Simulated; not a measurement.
# RaTe (hBN): other levels of theory at one geometry

One table from this session's results is given with a row withheld; the runs are named, their logs left out.

Method: DFT at several levels, plane waves, PAW.

9 further runs of the same task are left out: 2 that didn't finish, 7 set aside as unsound or not needed.

## The system as given

Symmetry: P6_3/mmc, No. 194, hexagonal system. The conventional cell has a = 5.865 Å, b = 5.865 Å, c = 16.116 Å, α = 90.00°, β = 90.00°, γ = 120.00°. Ra (site symmetry -6m2) is surrounded by 3 Te at 3.39 Å. Around Te (site symmetry -6m2) lie 3 Ra at 3.39 Å.

Structure file:

```cif
data_structure
_symmetry_space_group_name_H-M 'P 1'
_symmetry_Int_Tables_number 1
_cell_length_a 5.8654
_cell_length_b 5.8654
_cell_length_c 16.1160
_cell_angle_alpha 90.000
_cell_angle_beta 90.000
_cell_angle_gamma 120.000
_cell_volume 480.15
loop_
_atom_site_label
_atom_site_type_symbol
_atom_site_fract_x
_atom_site_fract_y
_atom_site_fract_z
_atom_site_occupancy
Ra1 Ra 0.33333 0.66667 0.25000 1
Ra2 Ra 0.66667 0.33333 0.75000 1
Te1 Te 0.33333 0.66667 0.75000 1
Te2 Te 0.66667 0.33333 0.25000 1
```

This cell comes from an earlier session at PBE: 120.039 Å³/atom at -0.01 GPa, on a 6×6×2 mesh, gap on the mesh 1.91 eV.

Levels to run: r²SCAN; PBEsol; LDA. Hardware: 2 threads of an x86-64 CPU, shared host.

The first run:

File input.yaml:

```yaml
crystal:
  lattice:
    - [5.8653778398, 0.0, 0.0]
    - [-2.9326889199, 5.0795662121, 0.0]
    - [0.0, 0.0, 16.1160261974]
  atoms:
    - { symbol: Ra, position: [0.3333333333, 0.6666666667, 0.25] }
    - { symbol: Ra, position: [0.6666666667, 0.3333333333, 0.75] }
    - { symbol: Te, position: [0.3333333333, 0.6666666667, 0.75] }
    - { symbol: Te, position: [0.6666666667, 0.3333333333, 0.25] }
basis:
  ecutwfc: 600
  ecutrho_ratio: 5
kpoints:
  mp_grid: { grid: [6, 6, 2] }
hamiltonian:
  xc: r2scan
scf:
  occupations: { method: gaussian, width: 0.05 }
output:
  forces: true
  stress: true
  eigenvalues: true
  populations: true
```

Among the steps run: r²SCAN; PBEsol; LDA.

One table of the session follows, with a row left open; its other results are not shown here.

```
 level  gap on the mesh (eV)  pressure (GPa)
   PBE                  1.91             0.0
   LDA                  1.83            -0.6
PBEsol                  1.99            -0.3
r²SCAN                     ?               ?
```

Q: Estimate the row for r²SCAN from the others.

**Answer.** gap on the mesh (eV): 2.43; pressure (GPa): 0.0. In the column «gap on the mesh (eV)» it is the highest.

The pressure runs from -0.6 GPa (LDA) to 0.0 GPa (r²SCAN); a negative pressure means that level wants a smaller cell, a positive one a larger cell. The gap is widest with r²SCAN (2.43 eV) and narrowest with LDA (1.83 eV). Total energies of different levels have different zeros and can't be compared.

Caveats from the session: Warnings in the runs' records: slots ram shed, k point list ram cut.

Wall time of the runs with 4 atoms in the input: LDA single point, 18 s; PBEsol single point, 18 s; r2SCAN single point, 40 s; PBE single point, 2.1 min. They ran on 2 threads of Arm Neoverse V2. Launch command: `dft run input.yaml --threads 2 --pin off --max-ram 3072MiB --backend cpu --events-out ev --progress --plain --runs-dir out`. The times give a sense of scale, and aren't a controlled comparison. The machines were shared with other jobs. The program was a development build.
